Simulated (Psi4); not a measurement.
# SiNHF3 (SMILES [NH][Si](F)(F)F): a chain of runs, part 2 of 3

Psi4 1.11. The steps go on from the part before.

## (4) The singlet cation: a structure relaxation at CAM-B3LYP/def2-SVPD (density fitting) (run 3)

f3hnsi.dat

```
memory 1600 MB

molecule system {
  1 1
  N
  Si 1 1.725936
  F 2 1.597988 1 109.78842
  F 2 1.604033 3 107.4054 1 121.85144
  F 2 1.603955 3 107.41866 4 116.43311
  H 1 1.024065 2 116.53606 3 179.41916
  symmetry c1
}

set reference rks
set geom_maxiter 50

e = opt('cam-b3lyp/def2-SVPD')
```

Started as:

```
psi4 -i f3hnsi.dat -o f3hnsi.out -n 1
```

f3hnsi.out:

```text
Psi4 1.11 release

gradient() will perform analytic gradient computation.

   => Loading Basis Set <=

    Name: DEF2-SVPD
    Role: ORBITAL
    Keyword: BASIS

         ---------------------------------------------------------
                                   SCF
                              RKS Reference
                        1 Threads,   1525 MiB Core
         ---------------------------------------------------------

  ==> Geometry <==

    Molecular point group: c1
    Full point group: C1

    Geometry (in Angstrom), charge = 1, multiplicity = 1:

       Center              X                  Y                   Z               Mass
    ------------   -----------------  -----------------  -----------------  -----------------
         N           -0.000239978689     0.001126060661    -1.791509736915    14.003074004430
         SI          -0.000239978689     0.001126060661    -0.065573736915    27.976926534650
         F           -0.000239978689    -1.502499488345     0.475421509385    18.998403162730
         F           -1.300350689178     0.726059803041     0.532008955873    18.998403162730
         F            1.301626362871     0.725292659749     0.528899481576    18.998403162730
         H           -0.009527691276     0.917262178780    -2.249022005275     1.007825032230

  Running in c1 symmetry.

  Rotational constants: A =      0.13222  B =      0.13079  C =      0.12965 [cm^-1]
  Rotational constants: A =   3963.97723  B =   3920.90518  C =   3886.79327 [MHz]
  Nuclear repulsion =  252.178819405535648

  Charge       = 1
  Multiplicity = 1
  Electrons    = 48
  Nalpha       = 24
  Nbeta        = 24

  ==> Algorithm <==

  SCF Algorithm Type is DF.
  DIIS enabled.
  MOM disabled.
  Fractional occupation disabled.
  Guess Type is SAD.
  Energy threshold   = 1.00e-08
  Density threshold  = 1.00e-08
  Integral threshold = 1.00e-12

  ==> Primary Basis <==

  Basis Set: DEF2-SVPD
    Blend: DEF2-SVPD
    Number of shells: 49
    Number of basis functions: 121
    Number of Cartesian functions: 131
    Spherical Harmonics?: true
    Max angular momentum: 2

  ==> DFT Potential <==

   => LibXC <=

    Version 7.1.2

   => Composite Functional: CAM-B3LYP <=

    CAM-B3LYP Hyb-GGA Exchange-Correlation Functional

    Deriv               =              1
    GGA                 =           TRUE
    Meta                =          FALSE

    Exchange Hybrid     =           TRUE
    MP2 Hybrid          =          FALSE

   => Exchange Functionals <=

    0.3500         Becke 88 [omega = 0.3300]
    0.4600   Short-range recipe for B88 functional - erf [omega = 0.3300]

   => Exact (HF) Exchange <=

    0.4600            HF,LR [omega = 0.3300]
    0.1900               HF

   => Correlation Functionals <=

    0.1900   Vosko, Wilk & Nusair (VWN5)
    0.8100   Lee, Yang & Parr

   => LibXC Density Thresholds  <==

    XC_HYB_GGA_XC_CAM_B3LYP:  1.00E-14

   => Molecular Quadrature <=

    Radial Scheme          =       TREUTLER
    Pruning Scheme         =           NONE
    Nuclear Scheme         =       TREUTLER

    Blocking Scheme        =         OCTREE
    BS radius alpha        =              1
    Pruning alpha          =              1
    Radial Points          =             75
    Spherical Points       =            302
    Total Points           =         131182
    Total Blocks           =           1040
    Max Points             =            256
    Max Functions          =            119
    Weights Tolerance      =       1.00E-15

   => Loading Basis Set <=

    Name: (DEF2-SVPD AUX)
    Role: JKFIT
    Keyword: DF_BASIS_SCF

  ==> Integral Setup <==

  DFHelper Memory: AOs need 0.152 GiB; user supplied 0.736 GiB.
  SCF_SUBTYPE=INCORE selected. In-core MEM_DF algorithm will be used.
  Using in-core AOs.

  ==> MemDFJK: Density-Fitted J/K Matrices <==

    J tasked:                   Yes
    K tasked:                   Yes
    wK tasked:                  Yes
    Omega:                3.300E-01
    Memory [MiB]:               753
    Algorithm:                 Core
    Schwarz Cutoff:           1E-12
    Mask sparsity (%):       0.4918
    Fitting Condition:        1E-10

   => Auxiliary Basis Set <=

  Basis Set: (DEF2-SVPD AUX)
    Blend: DEF2-UNIVERSAL-JKFIT
    Number of shells: 144
    Number of basis functions: 454
    Number of Cartesian functions: 547
    Spherical Harmonics?: true
    Max angular momentum: 4

  Cached 100.0% of DFT collocation blocks in 0.381 [GiB].

  Minimum eigenvalue in the overlap matrix is 5.7302621904E-04.
  Reciprocal condition number of the overlap matrix is 7.5389756493E-05.
    Using symmetric orthogonalization.

  ==> Pre-Iterations <==

  SCF Guess: Superposition of Atomic Densities via on-the-fly atomic UHF (no occupation information).

   -------------------------
    Irrep   Nso     Nmo
   -------------------------
     A        121     121
   -------------------------
    Total     121     121
   -------------------------

  ==> Iterations <==

                           Total Energy        Delta E     RMS |[F,P]|

[... 10 lines left out ...]
   @DF-RKS iter  10:  -643.59541338480506   -2.07260e-06   2.69277e-06 DIIS
[... 45 lines left out ...]
    Two-Electron Energy =                 530.4953250476729636
[... 155 lines left out ...]
	  Convergence Criteria     1.00e-06 *    3.00e-04 *             o    1.20e-03 *             o~
[... 152 lines left out ...]
   @DF-RKS iter   9:  -643.61548750081340   -1.92812e-08   2.57078e-07 DIIS
[... 25 lines left out ...]
    Two-Electron Energy =                 530.1898782080353385
[... 123 lines left out ...]
	  Convergence Criteria     1.00e-06 *    3.00e-04 *             o    1.20e-03 *             o
[... 121 lines left out ...]
   @DF-RKS iter   9:  -643.62034478939404   -2.92608e-08   4.18752e-07 DIIS
[... 25 lines left out ...]
    DFT Exchange-Correlation Energy =     -44.4019558858205130
[... 195 lines left out ...]
    Weights Tolerance      =       1.00E-15
[... 43 lines left out ...]
   @DF-RKS iter  10:  -643.62082939268271   -8.69818e-09   6.26045e-08 DIIS
[... 25 lines left out ...]
    VV10 Nonlocal Energy =                  0.0000000000000000
[... 227 lines left out ...]
   @DF-RKS iter   0:  -643.61828021662234   -6.43618e+02   4.05858e-04
[... 11 lines left out ...]
   @DF-RKS iter  12:  -643.62098089792948   -6.13909e-12   5.93901e-09 DIIS
[... 39 lines left out ...]
 Dipole Y            :         -0.1946865            0.8545258            0.6598393
[... 213 lines left out ...]
   @DF-RKS iter   3:  -643.62107888161904   -2.51951e-06   7.55938e-06 DIIS
[... 17 lines left out ...]
    Final Occupation by Irrep:
[... 76 lines left out ...]
    Weights Tolerance      =       1.00E-15
[... 170 lines left out ...]
   @DF-RKS iter   5:  -643.62115096139257   -2.85633e-06   3.77484e-06 DIIS
[... 25 lines left out ...]
    One-Electron Energy =               -1381.1888924429604231
[... 122 lines left out ...]
	   Step    Total Energy     Delta E     Max Force     RMS Force      Max Disp      RMS Disp
[... 122 lines left out ...]
   @DF-RKS iter   8:  -643.63291623650434   -4.56163e-05   9.24691e-06 DIIS
[... 25 lines left out ...]
    Two-Electron Energy =                 531.6484617376337383
[... 123 lines left out ...]
	  Convergence Criteria     1.00e-06 *    3.00e-04 *             o    1.20e-03 *             o
[... 121 lines left out ...]
   @DF-RKS iter   9:  -643.55150652412374   -6.07562e-06   4.84466e-06 DIIS
[... 25 lines left out ...]
    One-Electron Energy =               -1381.4192157072347982
[... 122 lines left out ...]
	   Step    Total Energy     Delta E     Max Force     RMS Force      Max Disp      RMS Disp
[... 104 lines left out ...]
   @DF-RKS iter   8:  -643.59525764905766   -6.02089e-07   1.24523e-06 DIIS
[... 25 lines left out ...]
    DFT Exchange-Correlation Energy =     -44.3716156416345058
[... 195 lines left out ...]
    Weights Tolerance      =       1.00E-15
[... 148 lines left out ...]
	  Convergence Criteria     1.00e-06 *    3.00e-04 *             o    1.20e-03 *             o
[... 121 lines left out ...]
   @DF-RKS iter   9:  -643.64034038554905   -2.20482e-08   2.20120e-07 DIIS
[... 25 lines left out ...]
    VV10 Nonlocal Energy =                  0.0000000000000000
[... 227 lines left out ...]
   @DF-RKS iter   0:  -643.61500200828800   -6.43615e+02   1.78545e-03
[... 11 lines left out ...]
   @DF-RKS iter  12:  -643.64135122616347   -9.54969e-12   5.85179e-09 DIIS
[... 39 lines left out ...]
 Dipole Y            :         -0.1945091            0.6980972            0.5035881
[... 213 lines left out ...]
   @DF-RKS iter   3:  -643.64156085473314   -2.26180e-05   1.66474e-05 DIIS
[... 25 lines left out ...]
    Nuclear Repulsion Energy =            256.8255465060490792
[... 118 lines left out ...]
	Measures of convergence in internal coordinates in au.
[... 108 lines left out ...]
   @DF-RKS iter   7:  -643.64164598208686   -3.21717e-08   5.20803e-07 DIIS
[... 25 lines left out ...]
    Empirical Dispersion Energy =           0.0000000000000000
[... 226 lines left out ...]
                           Total Energy        Delta E     RMS |[F,P]|
[... 12 lines left out ...]
   @DF-RKS iter  11:  -643.64166762608284   -4.09273e-12   2.92671e-09 DIIS
[... 39 lines left out ...]
 Dipole Y            :         -0.1895554            0.7431350            0.5535796
[... 201 lines left out ...]
   @DF-RKS iter   3:  -643.64167146662498   -9.86638e-08   1.97889e-06 DIIS
[... 25 lines left out ...]
    Two-Electron Energy =                 534.3117965254473347
[... 123 lines left out ...]
	  Convergence Criteria     1.00e-06 *    3.00e-04 *             o    1.20e-03 *             o
[... 103 lines left out ...]
  Energy and wave function converged.
[... 26 lines left out ...]
    Final Occupation by Irrep:
              A
    DOCC [    24 ]
    NA   [    24 ]
    NB   [    24 ]

  @DF-RKS Final Energy:  -643.64167403354304

   => Energetics <=

    Nuclear Repulsion Energy =            256.7506067509859236
    One-Electron Energy =               -1390.2973670765511542
    Two-Electron Energy =                 534.3153594400765769
    DFT Exchange-Correlation Energy =     -44.4102731480544151
    Empirical Dispersion Energy =           0.0000000000000000
    VV10 Nonlocal Energy =                  0.0000000000000000
    Total Energy =                       -643.6416740335430404

Computation Completed

Properties will be evaluated at   0.000000,   0.000000,   0.000000 [a0]

Properties computed using the SCF density matrix

 Multipole Moments:

 ------------------------------------------------------------------------------------
     Multipole            Electronic (a.u.)      Nuclear  (a.u.)        Total (a.u.)
 ------------------------------------------------------------------------------------

 L = 1.  Multiply by 2.5417464519 to convert [e a0] to [Debye]
 Dipole X            :          0.2443381           -0.7039997           -0.4596616
 Dipole Y            :         -0.1874026            0.7461533            0.5587507
 Dipole Z            :          1.8754259           -2.9792090           -1.1037831
 Magnitude           :                                                    1.3197835

 ------------------------------------------------------------------------------------

	total time  =          7 seconds =       0.12 minutes

         ------------------------------------------------------------
                                   SCF GRAD
         ------------------------------------------------------------

  ==> Geometry <==

    Molecular point group: c1
    Full point group: C1

    Geometry (in Angstrom), charge = 1, multiplicity = 1:

       Center              X                  Y                   Z               Mass
    ------------   -----------------  -----------------  -----------------  -----------------
         N           -0.189882531448    -0.040133707131    -1.586167201442    14.003074004430
         SI          -0.189882531448    -0.040133707131     0.148567039556    27.976926534650
         F           -0.189882531448    -1.425994071681     0.854004870967    18.998403162730
         F           -0.598616892882     1.196792381136     1.004532456304    18.998403162730
         F            1.224438026369     0.273266369462    -0.795904567600    18.998403162730
         H           -0.308454873845     0.841073087687    -2.116992493583     1.007825032230

  Nuclear repulsion =  256.750606750985867

   => Molecular Quadrature <=

    Radial Scheme          =       TREUTLER
    Pruning Scheme         =           NONE
    Nuclear Scheme         =       TREUTLER

    Blocking Scheme        =         OCTREE
    BS radius alpha        =              1
    Pruning alpha          =              1
    Radial Points          =             75
    Spherical Points       =            302
    Total Points           =         131180
    Total Blocks           =           1064
    Max Points             =            256
    Max Functions          =            119
    Weights Tolerance      =       1.00E-15

  -Total Gradient:
     Atom            X                  Y                   Z
    ------   -----------------  -----------------  -----------------
       1        0.000096129008    -0.000062094155    -0.000057659104
       2        0.000078662151    -0.000044394027     0.000050549821
       3        0.000274314377     0.000008972395     0.000009672694
       4       -0.000112963387    -0.000059246118    -0.000030183209
       5        0.000056272628     0.000238488603    -0.000091296590
       6       -0.000096909405    -0.000018796180    -0.000051465054

	total time  =          3 seconds =       0.05 minutes

    			-----------------------------------------

    			 OPTKING 3.0: for geometry optimizations

    			        with contributions from

    			-----------------------------------------

	                            ===> Fragment 1 <==

	 Z (Atomic Numbers)          Masses                          Geom
	       7.000000            14.003074         -0.35882598 -0.07584171 -2.99742160
	      14.000000            27.976927         -0.35882598 -0.07584171  0.28075102
	       9.000000            18.998403         -0.35882598 -2.69473825  1.61383532
	       9.000000            18.998403         -1.13122198  2.26160983  1.89829123
	       9.000000            18.998403          2.31385253  0.51639860 -1.50404165
	       1.000000             1.007825         -0.58289523  1.58939779 -4.00053602

	 - Coordinate -           - BOHR/RAD -       - ANG/DEG -
	 R(1,2)           =         3.278173           1.734734
	 R(1,6)           =         1.956903           1.035548
	 R(2,3)           =         2.938662           1.555073
[... 11 lines of this table left out ...]
	 D(5,2,1,6)       =        -1.486483         -85.169191

	        --- Internal Coordinate Step in ANG or DEG, aJ/ANG or AJ/DEG ---
	-------------------------------------------------------------------------------
	           Coordinate      Previous         Force          Change          New
	           ----------      --------        ------          ------        ------
	               R(1,2)       1.73473       -0.00041       -0.00014       1.73459
	               R(1,6)       1.03555       -0.00033       -0.00003       1.03552
	               R(2,3)       1.55507       -0.00002        0.00001       1.55508
[... 11 lines of this table left out ...]
	           D(5,2,1,6)     -85.16919       -0.00000        0.02117     -85.14802
	-------------------------------------------------------------------------------

	                                 ==> Convergence Check <==

	Measures of convergence in internal coordinates in au.

	Criteria marked as inactive (o), active & met (*), and active & unmet ( ).

	----------------------------------------------------------------------------------------------
	   Step    Total Energy     Delta E     Max Force     RMS Force      Max Disp      RMS Disp
	----------------------------------------------------------------------------------------------
	  Convergence Criteria     1.00e-06 *    3.00e-04 *             o    1.20e-03 *             o
	----------------------------------------------------------------------------------------------
	    19    -643.64167403   -2.54e-06      6.28e-05 *    3.26e-05 o    1.17e-03 *    4.79e-04 o  ~
	----------------------------------------------------------------------------------------------

Next Geometry in Ang
	Fragment 1 (Ang)

	    N  -0.1902621882  -0.0399926301  -1.5860632890
	   Si  -0.1900010866  -0.0400093476   0.1485277475
	    F  -0.1894004538  -1.4259213107   0.8538819831
	    F  -0.5988353512   1.1968536916   1.0045290682
	    F   1.2243941514   0.2727908094  -0.7957557207
	    H  -0.3081764062   0.8411491397  -2.1170796850

    Final optimized geometry and variables:
    Molecular point group: c1
    Full point group: C1

    Geometry (in Angstrom), charge = 1, multiplicity = 1:

    N
    SI            1    1.734734
    F             2    1.555073      1  116.977240
    F             2    1.558758      3  117.263246      1  162.843195
    F             2    1.729320      3  114.158473      4  133.474063
    H             1    1.035548      2  120.837378      3  172.336494

    Psi4 run time: 0:04:07.88

[set-up sections that repeat, and orbital energies of the middle runs, are left out above]
```

Standard output:

```text
Optimizer: Optimization complete!
```

It took 4.2 min on 1 thread of AMD EPYC 7R43 (Zen 3), shared host; peak memory 0.83 GiB.

The path in brief:

```tsv
step	energy from the first frame kept (eV)	largest force (eV/Å)
0	0.0000	6.3710
1	-0.5462	2.6744
2	-0.6784	0.4357
3	-0.6916	0.2838
4	-0.6957	0.0719
5	-0.6985	0.0609
6	-0.7005	0.0930
7	-1.0206	1.8791
8	1.1947	11.6185
9	0.0042	7.9130
10	-0.7264	4.4289
11	-1.1641	1.0266
12	-1.2225	0.7469
13	-1.2500	0.1986
14	-1.2558	0.0962
15	-1.2580	0.0700
16	-1.2586	0.0351
17	-1.2587	0.0167
18	-1.2588	0.0141
```

After the run. Bond lengths: N1–Si2 1.735 Å, Si2–F3 1.555 Å, Si2–F4 1.559 Å, Si2–F5 1.729 Å, N1–H6 1.036 Å. Angles: N1–Si2–F3 117.0°, N1–Si2–F4 123.3°, N1–Si2–F5 56.9°, F3–Si2–F4 117.3°, F3–Si2–F5 114.2°, F4–Si2–F5 111.7°, Si2–N1–H6 120.8°.

## (5) The singlet anion: the energy at CAM-B3LYP/def2-SVPD (density fitting) (run 4)

calc.inp

```
memory 1600 mb

molecule {
  -1 1
  N
  Si 1 1.725936
  F 2 1.597988 1 109.78842
  F 2 1.604033 3 107.4054 1 121.85144
  F 2 1.603955 3 107.41866 4 116.43311
  H 1 1.024065 2 116.53606 3 179.41916
  symmetry c1
}

set basis def2-SVPD

energy("cam-b3lyp")
```

Started as:

```
psi4 calc.inp calc.out -n 1
```

calc.out, shortened:

```text
[...]
  Running in c1 symmetry.
[...]
  Nuclear repulsion =  252.178819405535648
[...]
  Multiplicity = 1
[...]
  Nalpha       = 25
  Nbeta        = 25
[...]
    Number of basis functions: 121
[...]
   @DF-RKS iter   1:  -643.77753647313648   -5.03186e-01   8.21465e-03 DIIS/ADIIS
[...]
   @DF-RKS iter   9:  -644.19449135257355   -6.43129e-08   4.44641e-07 DIIS
[...]
  @DF-RKS Final Energy:  -644.19449135257355
   => Energetics <=
    Nuclear Repulsion Energy =            252.1788194055356485
    One-Electron Energy =               -1406.4321297775479707
    Two-Electron Energy =                 554.8796708175398180
    DFT Exchange-Correlation Energy =     -44.8208517981010672
    Empirical Dispersion Energy =           0.0000000000000000
    VV10 Nonlocal Energy =                  0.0000000000000000
    Total Energy =                       -644.1944913525735501
[...]
```

Wall time 11 s (1 thread of AMD EPYC 7R43 (Zen 3), shared host); peak memory 0.76 GiB.

(Part 2 of 3 ends here.)
